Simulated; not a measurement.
# (110) slab of diamond Si, 17.3 Å thick as cut, ended by F

Wanted: surface relaxation, gap and band-edge positions (PBEsol and HSE06).

Program: an electronic-structure code, PAW, plane waves. These are calculated values, not measurements.

### Step 1. Starting point

24 atoms (20 Si, 4 F); a = 3.842 Å, b = 5.433 Å, c = 32.787 Å, α = 90.00°, β = 90.00°, γ = 90.00°. All atoms were shaken off their sites by about 0.02 Å along each axis.

Steps to follow: (2) PBEsol relaxation at a 6×4×1 mesh, on 7 threads; (3) HSE06 single point at a 4×3×1 mesh, on 7 threads.

### Step 2. PBEsol relaxation in the fixed cell

The input, in.yaml:

```yaml
crystal:
  lattice:
    - [2.716395, -2.716395, 0.000000]
    - [0.000000, 0.000000, 5.432790]
    - [-23.183931, -23.183931, 0.000000]
  atoms:
    - { symbol: Si, position: [0.996273, 0.000977, 0.704606] }
    - { symbol: Si, position: [0.997178, 0.995619, 0.470258] }
    - { symbol: Si, position: [0.997405, 0.996418, 0.235945] }
    - { symbol: Si, position: [0.009496, 0.250844, 0.646947] }
    - { symbol: Si, position: [0.010199, 0.245655, 0.412126] }
    - { symbol: Si, position: [0.999197, 0.004742, 0.588255] }
    - { symbol: Si, position: [0.996670, 0.997606, 0.353752] }
    - { symbol: Si, position: [0.993734, 0.247093, 0.764009] }
    - { symbol: Si, position: [0.000578, 0.247574, 0.530012] }
    - { symbol: Si, position: [0.004408, 0.251789, 0.295672] }
    - { symbol: Si, position: [0.501637, 0.498771, 0.645999] }
    - { symbol: Si, position: [0.496132, 0.500137, 0.413014] }
    - { symbol: Si, position: [0.505625, 0.750849, 0.587452] }
    - { symbol: Si, position: [0.497775, 0.747763, 0.353751] }
    - { symbol: Si, position: [0.501711, 0.504705, 0.762456] }
    - { symbol: Si, position: [0.499690, 0.494226, 0.529743] }
    - { symbol: Si, position: [0.504216, 0.502624, 0.295097] }
    - { symbol: Si, position: [0.503849, 0.757894, 0.705000] }
    - { symbol: Si, position: [0.501810, 0.753542, 0.471103] }
    - { symbol: Si, position: [0.511116, 0.752570, 0.236781] }
    - { symbol: F, position: [0.003416, 0.174966, 0.195319] }
    - { symbol: F, position: [0.994780, 0.071111, 0.804432] }
    - { symbol: F, position: [0.492394, 0.668841, 0.804765] }
    - { symbol: F, position: [0.494813, 0.577796, 0.195554] }
kpoints:
  mp_grid: { grid: [6, 4, 1] }
hamiltonian:
  xc: pbesol
scf:
  occupations: { method: fermi_dirac, width: 0.01 }
relax:
  f_tol: 0.03
  max_steps: 80
  escape_saddle: false
  adjacent_minimum: "off"
output:
  forces: true
  eigenvalues: true
  populations: true
```

Log:

```text
Pseudopotentials: kind: paw
Functional definition: PBEsol
  exchange = pbesol_x
  correlation = pbesol_c
Crystal: 24 atoms, lattice volume = 684.279 Å³
Basis set: ecut = 420 eV, 13375 PW (Γ), exchange–correlation on 54×80×450 points (8 copies of the dense FFT grid, shifted against one another)
Bands: 78, of which v1, the nominal top of the filled ones, is band 54 counted from 1 (53 counted from 0)
Symmetry: 1 space group operations
Space group: P1 (ITA 1), of the structure as read, at distance tolerance 8.8e-5 Å
k-points: 14 of 24 (time reversal used)
Non-local potential: Si, projectors of the file, l = 0: 2, l = 1: 2, l = 2: 2
Non-local potential: F, projectors of the file, l = 0: 2, l = 1: 2, l = 2: 1
PAW form: soft (Blöchl's): semilocal exchange-correlation on the pseudo side does not see the compensation charge
PAW frozen core: Si, regenerated for the run's functional, and the local potential with it (the file was generated under x = pbe(κ = 0.804, μ = 0.2195149727645171), c = pbe(β = 0.06672455060314922))
PAW frozen core: F, regenerated for the run's functional, and the local potential with it (the file was generated under x = pbe(κ = 0.804, μ = 0.2195149727645171), c = pbe(β = 0.06672455060314922))
PAW one-centre angular grid: Si, 110 points (default); XC on 64 Gauss nodes
PAW one-centre angular grid: F, 110 points (default); XC on 64 Gauss nodes
Initial density: superposition of atomic densities (neutral atoms: chi_scale 0, normalization atom), corrected by the library's trained network
Initial wavefunctions: pseudopotential atomic-orbital guess
Functional: x = pbesol(κ = 0.804, μ = 0.12345679012345678), c = pbesol(β = 0.046)
SCF iter   1: F=—  HF=-15633.938053 eV  |F-HF|=—  |Δ(HF+E_count)|=         —  Δρ=4.14e-3  dr2=9.56e-2  ethr=1.77e-3  ⟨swp⟩=8.6  Hψ=6273  notcnv=0  defer=61
preconditioner: auto → Resta (q_TF=auto, 2.006 Å⁻¹)  ε∞=4.0  [insulator: Δε(μ)=0.586 eV  Ē_g=8.179 eV  σ=0.010 eV  W_gap=1.00  n_scr=84 (ndim 8)  ℏωp=14.2 eV  f_vac=0.328  D(μ)=0.00/eV (n_scr^D=0)  ε∞_Penn≈4.0  vacuum switching on, ρ_ref=4.9e-3 e/Å³]
SCF iter   2: F=—  HF=-15633.920996 eV  |F-HF|=—  |Δ(HF+E_count)|=   1.71e-2  Δρ=1.37e-3  dr2=2.04e-2  ethr=8.85e-5  ⟨swp⟩=2.3  Hψ=2112  notcnv=0  defer=252
SCF iter   3: F=—  HF=-15633.919512 eV  |F-HF|=—  |Δ(HF+E_count)|=   1.48e-3  Δρ=8.02e-4  dr2=5.17e-3  ethr=1.89e-5  ⟨swp⟩=2.5  Hψ=1460  notcnv=0  defer=255
SCF iter   4: F=—  HF=-15633.919828 eV  |F-HF|=—  |Δ(HF+E_count)|=   3.16e-4  Δρ=1.82e-4  dr2=9.38e-4  ethr=4.79e-6  ⟨swp⟩=2.0  Hψ=1670  notcnv=0  defer=255
SCF iter   5: F=—  HF=-15633.919782 eV  |F-HF|=—  |Δ(HF+E_count)|=   4.53e-5  Δρ=8.36e-5  dr2=2.16e-4  ethr=8.68e-7  ⟨swp⟩=2.0  Hψ=1149  notcnv=0  defer=255
SCF iter   6: F=—  HF=-15633.919775 eV  |F-HF|=—  |Δ(HF+E_count)|=   7.42e-6  Δρ=3.70e-5  dr2=2.96e-5  ethr=2.00e-7  ⟨swp⟩=2.6  Hψ=1518  notcnv=0  defer=255
SCF iter   7: F=-15633.919775 eV  HF=-15633.919776 eV  |F-HF|=1.24e-6  |Δ(HF+E_count)|=   1.20e-6  Δρ=1.26e-5  dr2=2.93e-6  ethr=2.08e-8  ⟨swp⟩=15.9  Hψ=6676  notcnv=0
SCF 1 converged in 7 iterations: F = -15633.919775 eV  dr2 = 2.93e-6
relax step   1: F+E_penalty+E_count = -15633.91977491 eV  Δ(F+E_penalty+E_count) = +0.000e0 eV  max|allowed force component| = 1.396e0 eV/Å  Δτ_max = 0.0000 Å  (7 SCF iters, dr2 threshold 2.25e-5 eV, accepted)
Initial density: handed on by an earlier stage of this run
Initial wavefunctions: those handed on with the density
iter 1 solved again at ethr=1.39e-4 eV; its pass at ethr=3.10e-3 eV (dr2=1.50e-1 eV) is discarded
SCF iter   1: F=—  HF=-15634.114486 eV  |F-HF|=—  |Δ(HF+E_count)|=         —  Δρ=6.90e-3  dr2=1.53e-1  ethr=1.39e-4  ⟨swp⟩=2.0  Hψ=3832  notcnv=0  defer=261
preconditioner: auto → Resta (q_TF=auto, 2.006 Å⁻¹)  ε∞=4.0  [insulator: Δε(μ)=0.656 eV  Ē_g=8.229 eV  σ=0.010 eV  W_gap=1.00  n_scr=84 (ndim 8)  ℏωp=14.2 eV  f_vac=0.331  D(μ)=0.00/eV (n_scr^D=0)  ε∞_Penn≈4.0  vacuum switching on, ρ_ref=4.9e-3 e/Å³]
SCF iter   2: F=—  HF=-15634.081253 eV  |F-HF|=—  |Δ(HF+E_count)|=   3.32e-2  Δρ=3.50e-3  dr2=4.17e-2  ethr=1.39e-4  ⟨swp⟩=2.1  Hψ=1237  notcnv=0  defer=261
SCF iter   3: F=—  HF=-15634.072580 eV  |F-HF|=—  |Δ(HF+E_count)|=   8.67e-3  Δρ=1.22e-3  dr2=8.06e-3  ethr=3.86e-5  ⟨swp⟩=2.8  Hψ=1700  notcnv=0  defer=261
SCF iter   4: F=—  HF=-15634.070830 eV  |F-HF|=—  |Δ(HF+E_count)|=   1.75e-3  Δρ=2.31e-4  dr2=2.87e-4  ethr=7.46e-6  ⟨swp⟩=2.2  Hψ=1824  notcnv=0  defer=261
SCF iter   5: F=-15634.070921 eV  HF=-15634.070920 eV  |F-HF|=2.43e-7  |Δ(HF+E_count)|=   9.00e-5  Δρ=5.45e-5  dr2=3.18e-5  ethr=9.26e-8  ⟨swp⟩=14.9  Hψ=7656  notcnv=0
SCF 2 converged in 5 iterations: F = -15634.070921 eV  dr2 = 3.18e-5
relax step   2: F+E_penalty+E_count = -15634.07092073 eV  Δ(F+E_penalty+E_count) = -1.511e-1 eV  max|allowed force component| = 7.646e-1 eV/Å  Δτ_max = 0.1689 Å  (5 SCF iters, dr2 threshold 1.00e-4 eV, accepted)
SCF iter   1: F=—  HF=-15634.181819 eV  |F-HF|=—  |Δ(HF+E_count)|=         —  Δρ=6.99e-3  dr2=1.58e-1  ethr=1.11e-3  ⟨swp⟩=4.4  Hψ=2524  notcnv=0  defer=257
preconditioner: auto → Resta (q_TF=auto, 2.006 Å⁻¹)  ε∞=3.9  [insulator: Δε(μ)=0.659 eV  Ē_g=8.303 eV  σ=0.010 eV  W_gap=1.00  n_scr=84 (ndim 8)  ℏωp=14.2 eV  f_vac=0.331  D(μ)=0.00/eV (n_scr^D=0)  ε∞_Penn≈3.9  vacuum switching on, ρ_ref=5.0e-3 e/Å³]
SCF iter   2: F=—  HF=-15634.140322 eV  |F-HF|=—  |Δ(HF+E_count)|=   4.15e-2  Δρ=3.36e-3  dr2=4.43e-2  ethr=1.46e-4  ⟨swp⟩=2.0  Hψ=1840  notcnv=0  defer=257
SCF iter   3: F=—  HF=-15634.130695 eV  |F-HF|=—  |Δ(HF+E_count)|=   9.63e-3  Δρ=1.49e-3  dr2=1.28e-2  ethr=4.11e-5  ⟨swp⟩=3.1  Hψ=1726  notcnv=0  defer=257
SCF iter   4: F=—  HF=-15634.127642 eV  |F-HF|=—  |Δ(HF+E_count)|=   3.05e-3  Δρ=2.66e-4  dr2=5.31e-4  ethr=1.19e-5  ⟨swp⟩=2.8  Hψ=1830  notcnv=0  defer=257
SCF iter   5: F=—  HF=-15634.127766 eV  |F-HF|=—  |Δ(HF+E_count)|=   1.24e-4  Δρ=1.30e-4  dr2=4.15e-4  ethr=4.91e-7  ⟨swp⟩=2.0  Hψ=1622  notcnv=0  defer=257
SCF iter   6: F=-15634.127741 eV  HF=-15634.127739 eV  |F-HF|=1.24e-6  |Δ(HF+E_count)|=   2.66e-5  Δρ=4.44e-5  dr2=1.08e-5  ethr=3.38e-8  ⟨swp⟩=14.6  Hψ=7331  notcnv=0
SCF 3 converged in 6 iterations: F = -15634.127741 eV  dr2 = 1.08e-5
relax step   3: F+E_penalty+E_count = -15634.12774069 eV  Δ(F+E_penalty+E_count) = -5.682e-2 eV  max|allowed force component| = 3.106e-1 eV/Å  Δτ_max = 0.1784 Å  (6 SCF iters, dr2 threshold 3.65e-5 eV, accepted)
[... 7 lines left out ...]
relax step   4: F+E_penalty+E_count = -15634.15175036 eV  Δ(F+E_penalty+E_count) = -2.401e-2 eV  max|allowed force component| = 2.993e-2 eV/Å  Δτ_max = 0.0611 Å  (5 SCF iters, dr2 threshold 1.59e-5 eV, accepted)
iter 1 solved again at ethr=6.42e-9 eV; its pass at ethr=3.10e-3 eV (dr2=6.93e-6 eV) is discarded
SCF iter   1: F=—  HF=-15634.151813 eV  |F-HF|=—  |Δ(HF+E_count)|=         —  Δρ=2.33e-5  dr2=6.93e-6  ethr=6.42e-9  ⟨swp⟩=1.0  Hψ=2632  notcnv=0
preconditioner: auto → Resta (q_TF=auto, 2.006 Å⁻¹)  ε∞=3.9  [insulator: Δε(μ)=0.644 eV  Ē_g=8.276 eV  σ=0.010 eV  W_gap=1.00  n_scr=84 (ndim 8)  ℏωp=14.2 eV  f_vac=0.330  D(μ)=0.00/eV (n_scr^D=0)  ε∞_Penn≈3.9  vacuum switching on, ρ_ref=5.0e-3 e/Å³]
SCF iter   2: F=—  HF=-15634.151752 eV  |F-HF|=—  |Δ(HF+E_count)|=   6.06e-5  Δρ=1.19e-5  dr2=1.64e-6  ethr=6.42e-9  ⟨swp⟩=2.1  Hψ=1322  notcnv=0
SCF iter   3: F=—  HF=-15634.151753 eV  |F-HF|=—  |Δ(HF+E_count)|=   8.49e-7  Δρ=6.89e-6  dr2=4.20e-7  ethr=1.52e-9  ⟨swp⟩=2.1  Hψ=1316  notcnv=0
SCF iter   4: F=-15634.151753 eV  HF=-15634.151753 eV  |F-HF|=2.94e-8  |Δ(HF+E_count)|=   2.08e-7  Δρ=3.35e-6  dr2=6.99e-8  ethr=9.26e-11  ⟨swp⟩=5.4  Hψ=5076  notcnv=0
SCF 5 converged in 4 iterations: F = -15634.151753 eV  dr2 = 6.99e-8
relax step   5: F+E_penalty+E_count = -15634.15175325 eV  Δ(F+E_penalty+E_count) = -2.896e-6 eV  max|allowed force component| = 2.921e-2 eV/Å  Δτ_max = 0.0000 Å  (4 SCF iters, accepted)
SCF converged after 4 iterations
Free energy (F): -15634.151753 eV
Harris-Foulkes:  -15634.151753 eV  (|F-HF|=2.94e-8)
Internal energy: -15634.151753 eV  (E = F + TS)
E sigma→0 (E₀):  -15634.151753 eV
Fermi energy:    1.824947 eV
--- Per-component energies (eV) ---
  E_band       = -556.219752
  E_kinetic    = 1635.167457
  E_local      = -23807.622923  (includes V_loc(G=0)·N_el)
  E_nonlocal   = 813.886258
  E_hartree    = 11227.630130
  E_xc         = -1406.701110
  E_vxc        = -1340.151779  (∫ρ·V_xc dr)
  E_paw        = -10753.570250  (= ΣΔE_a)
  E_vpaw       = -312.756204  (= ΣTr[D̂ρ^β])
  E_aug_tail   = 0.008262  (compensation charges beyond the density's cutoff)
  E_ewald      = 6656.249440
  E_core_change = 0.800984  (= ΣΔE_core)
  E_smearing   = -0.000000  (= −TS)
  E_closure    = 0.000000  (closes the sum)
  Σ components = -15634.151753   (vs F -15634.151753, Δ=0.00e0)
--- Forces (eV/Å), atoms counted from 1 ---
  atom   1  Si    -0.00039307    -0.00068614     0.00632553
  atom   2  Si     0.00058074    -0.00144567     0.00017302
  atom   3  Si     0.00458465    -0.00185660    -0.01655828
  atom   4  Si    -0.00030575     0.00134275    -0.00692552
  atom   5  Si    -0.00125644     0.00278287    -0.00100135
  atom   6  Si     0.00019457    -0.00105200     0.00138275
  atom   7  Si     0.00220197    -0.00204776     0.00535713
  atom   8  Si    -0.00028308    -0.00194598     0.01755519
  atom   9  Si     0.00039450     0.00151218    -0.00016754
  atom  10  Si    -0.00136556     0.00514620    -0.00369667
  atom  11  Si    -0.00235083    -0.00151631     0.00440170
  atom  12  Si    -0.00153512     0.00048745     0.00250762
  atom  13  Si     0.00034263    -0.00052697    -0.00184461
  atom  14  Si     0.00220292     0.00043436    -0.00535756
  atom  15  Si    -0.00828697    -0.00849674    -0.01411638
  atom  16  Si    -0.00146553    -0.00018864    -0.00000974
  atom  17  Si     0.00175473     0.00070627     0.00574814
  atom  18  Si    -0.00122146    -0.00186840    -0.00265317
  atom  19  Si     0.00106472    -0.00058799    -0.00029222
  atom  20  Si     0.00785723     0.00997252     0.01209158
  atom  21  F     -0.00648126    -0.00494726     0.02884697
  atom  22  F      0.00284774     0.00352971    -0.02920631
  atom  23  F      0.00762348     0.00787367     0.02221997
  atom  24  F     -0.00670939    -0.00662209    -0.02477872
  max |Σ_I F_I| component: 4.58e-6 eV/Å
--- Band table (eV; the first three rows and the last of 14) ---
  k-point 0: bands = ["-22.9758", "-22.9752", "-22.8366", "-22.8362", "-10.4194", "-10.1753", "-9.7792", "-9.2677", "-8.6840", "-8.0736", "-7.4889", "-6.9817", "-6.6043", "-6.4005", "-6.3262", "-6.2433", "-6.0518", "-5.7183", "-5.2191", "-4.5954", "-4.5946", "-4.5627", "-4.2954", "-4.2913", "-3.9960", "-3.9954", "-3.8342", "-3.4771", "-3.4050", "-3.4049", "-3.2815", "-2.7229", "-2.7153", "-2.5805", "-2.0909", "-2.0175", "-1.4991", "-1.3869", "-1.3167", "-1.0987", "-0.9002", "-0.7490", "-0.3098", "-0.2919", "-0.2185", "0.1654", "0.4118", "0.6277", "0.8790", "1.0285", "1.1160", "1.3163", "1.4754", "1.5028", "2.1465", "2.3589", "2.5526", "2.7007", "3.1258", "3.1686", "3.5562", "3.6035", "4.0163", "4.0912", "4.1636", "4.3541", "4.3614", "4.3648", "4.4102", "4.4361", "4.4839", "4.8060", "5.0022", "5.0572", "5.4150", "5.5354", "5.7293", "6.1812"]
  k-point 1: bands = ["-22.9586", "-22.9580", "-22.8541", "-22.8538", "-10.1477", "-9.9104", "-9.5289", "-9.0470", "-8.5252", "-8.0534", "-8.0424", "-7.9031", "-7.7542", "-7.7456", "-6.0373", "-6.0181", "-5.2983", "-5.1823", "-4.9366", "-4.7088", "-4.4699", "-4.3420", "-4.1953", "-3.9529", "-3.9500", "-3.9157", "-3.9152", "-3.8392", "-3.4982", "-3.4981", "-3.4252", "-3.1091", "-2.4792", "-1.8795", "-1.8111", "-1.5250", "-1.3446", "-1.0742", "-1.0287", "-0.8687", "-0.5850", "-0.5433", "-0.3731", "-0.1490", "0.0877", "0.2423", "0.2792", "0.5464", "0.6819", "0.6837", "0.7325", "0.8074", "1.0359", "1.0369", "2.2418", "2.5949", "2.8954", "3.1043", "3.1417", "3.3793", "3.4734", "3.5946", "3.6208", "3.8072", "3.8102", "3.9645", "4.3398", "4.5824", "4.6618", "4.9815", "4.9828", "4.9927", "4.9996", "5.1251", "5.1919", "5.2075", "5.5556", "5.5583"]
  k-point 2: bands = ["-22.9315", "-22.9307", "-22.8817", "-22.8815", "-9.3444", "-9.3439", "-9.1319", "-9.1312", "-8.8062", "-8.8056", "-8.4470", "-8.4468", "-8.1900", "-8.1890", "-6.0530", "-6.0521", "-5.3380", "-5.3371", "-4.8481", "-4.8470", "-4.2563", "-4.2559", "-4.0633", "-4.0622", "-3.7272", "-3.7267", "-3.7131", "-3.7121", "-3.7003", "-3.6992", "-2.9422", "-2.9415", "-2.1670", "-2.1663", "-1.4204", "-1.4200", "-0.4554", "-0.4550", "-0.3701", "-0.3700", "-0.2697", "-0.2696", "-0.2121", "-0.2120", "0.0110", "0.0111", "0.0600", "0.0606", "0.2062", "0.2071", "0.2926", "0.2936", "0.7845", "0.7849", "2.6953", "2.6976", "2.9304", "2.9308", "3.2864", "3.2869", "3.3982", "3.3992", "3.7176", "3.7185", "4.4621", "4.4625", "4.6804", "4.6814", "4.7888", "4.7905", "4.8508", "4.8522", "4.9580", "4.9585", "5.4807", "5.4811", "5.5089", "5.5117"]
  k-point 13: bands = ["-22.8953", "-22.8948", "-22.8923", "-22.8918", "-8.0817", "-8.0808", "-7.8648", "-7.8637", "-7.5335", "-7.5325", "-7.1490", "-7.1485", "-6.7439", "-6.7436", "-6.2986", "-6.2974", "-5.8357", "-5.8352", "-5.5388", "-5.5385", "-5.4425", "-5.4424", "-5.4166", "-5.4162", "-4.5302", "-4.5282", "-4.5221", "-4.5201", "-3.8505", "-3.8488", "-3.8289", "-3.8271", "-3.2963", "-3.2960", "-3.2948", "-3.2944", "-2.3546", "-2.3544", "-2.3542", "-2.3532", "-1.6385", "-1.6380", "-1.5620", "-1.5619", "-0.8167", "-0.8165", "-0.6646", "-0.6645", "-0.0631", "-0.0627", "0.0355", "0.0360", "0.2882", "0.2885", "3.1545", "3.1575", "3.7326", "3.7332", "4.2685", "4.2708", "4.5247", "4.5250", "4.6291", "4.6294", "4.7096", "4.7112", "4.7821", "4.7838", "5.0253", "5.0259", "5.2786", "5.2817", "5.3491", "5.3508", "5.8933", "5.8945", "6.3088", "6.3094"]
--- Relaxed structure (5 steps of the walk, 5 accepted, 0 SCFs on fresh bases) ---
  F+E_penalty+E_count = -15634.15175325 eV   max|allowed force component| = 2.921e-2 eV/Å
  atoms:
    - { symbol: Si, position: [1.0004783777647779, 0.00041701688350124057, 0.7048781279992442] }
    - { symbol: Si, position: [1.000461072147122, 0.999636664454691, 0.47080772160229767] }
    - { symbol: Si, position: [1.000344101868186, 0.9975751067569464, 0.23664812879897817] }
    - { symbol: Si, position: [0.0006998718326260978, 0.2505979087054054, 0.6464194803359854] }
    - { symbol: Si, position: [0.0009954428295608775, 0.2496445385470022, 0.41224332902322497] }
    - { symbol: Si, position: [1.0004874393611458, -0.00015636938712476273, 0.5879368864483787] }
    - { symbol: Si, position: [1.000337691088621, 0.9988928935074296, 0.35376240559081307] }
    - { symbol: Si, position: [1.000400556740483, 0.2519776284736884, 0.7635214357215789] }
    - { symbol: Si, position: [0.0007650891035448915, 0.24985120920805995, 0.529372353527314] }
    - { symbol: Si, position: [0.0009852074655749554, 0.24902294404687034, 0.2953013344599387] }
    - { symbol: Si, position: [0.5006934890307724, 0.4993010966891166, 0.6463739089832488] }
    - { symbol: Si, position: [0.5009814887853832, 0.49951521391955933, 0.41225645714934955] }
    - { symbol: Si, position: [0.5004901482559885, 0.7499676267559916, 0.5879041238288818] }
    - { symbol: Si, position: [0.5003529339684996, 0.7501909818923705, 0.3537878057940641] }
    - { symbol: Si, position: [0.5004069907125737, 0.4983075804518198, 0.7634663530817691] }
    - { symbol: Si, position: [0.5007669257290601, 0.4997342995050092, 0.5293616183631865] }
    - { symbol: Si, position: [0.5009320473842696, 0.49989548604889145, 0.2953547971225441] }
    - { symbol: Si, position: [0.5004769802324822, 0.7495253841316588, 0.7048145310702728] }
    - { symbol: Si, position: [0.5004629933858873, 0.7497569600035595, 0.4707980574623849] }
    - { symbol: Si, position: [0.5003895329569752, 0.7512945817376103, 0.23672036640658506] }
    - { symbol: F, position: [0.0006482206960265469, 0.16698045102743325, 0.196312727819341] }
    - { symbol: F, position: [1.000511141814059, 0.08242084489899894, 0.8038364586492244] }
    - { symbol: F, position: [0.5004703520690819, 0.6686672057751256, 0.8037053729464722] }
    - { symbol: F, position: [0.5005639047772997, 0.5810947459663834, 0.1964642178149208] }
--- Löwdin populations: 24 sites ---
  site symbol       q [e]
     0     Si      4.0133
     1     Si      3.9636
     2     Si      3.3859
     3     Si      3.9613
     4     Si      3.9626
     5     Si      3.9626
     6     Si      3.9613
     7     Si      3.3860
     8     Si      3.9636
     9     Si      4.0134
    10     Si      3.9614
    11     Si      3.9627
    12     Si      3.9627
    13     Si      3.9614
    14     Si      3.3865
    15     Si      3.9636
    16     Si      4.0133
    17     Si      4.0133
    18     Si      3.9636
    19     Si      3.3865
    20      F      7.4287
    21      F      7.4288
    22      F      7.4289
    23      F      7.4290
  spilling = 0.010520 (of n_electrons = 108.000000)
```

Wall time 61 s (7 threads, shared host); peak memory 2.3 GiB.

Step by step:

```tsv
accepted step	energy change (eV)	largest force component (eV/Å)	SCF cycles
1	0.000	1.396	7
2	-0.151	0.765	5
3	-0.208	0.311	6
4	-0.232	0.030	5
5	-0.232	0.029	4
```

Largest shifts, less the median shift:

```tsv
atom	shift (Å)	dx	dy	dz
F22	0.070	0.032	-0.005	0.063
F21	0.054	-0.028	-0.018	-0.042
F23	0.049	0.049	0.000	0.000
Si15	0.047	-0.025	-0.023	-0.034
Si18	0.046	-0.003	0.011	-0.044
F24	0.044	-0.003	-0.040	0.019
Si8	0.043	0.032	-0.010	0.028
Si5	0.039	-0.025	0.019	0.023
```

Bonds in the relaxed cell, counted within a distance cut:

```tsv
pair	count	mean (Å)	spread (Å)	least	most
F–Si	4	1.611	0.000	1.611	1.612
Si–Si	38	2.351	0.004	2.341	2.359
```

At a 6×4×1 mesh the filled levels end at 1.503 eV and the empty ones begin at 2.147 eV, a spacing of 0.64 eV.

The top filled level lies 6.36 eV and the lowest empty level 5.72 eV below the vacuum level.

(Part 1 of 2 ends here.)
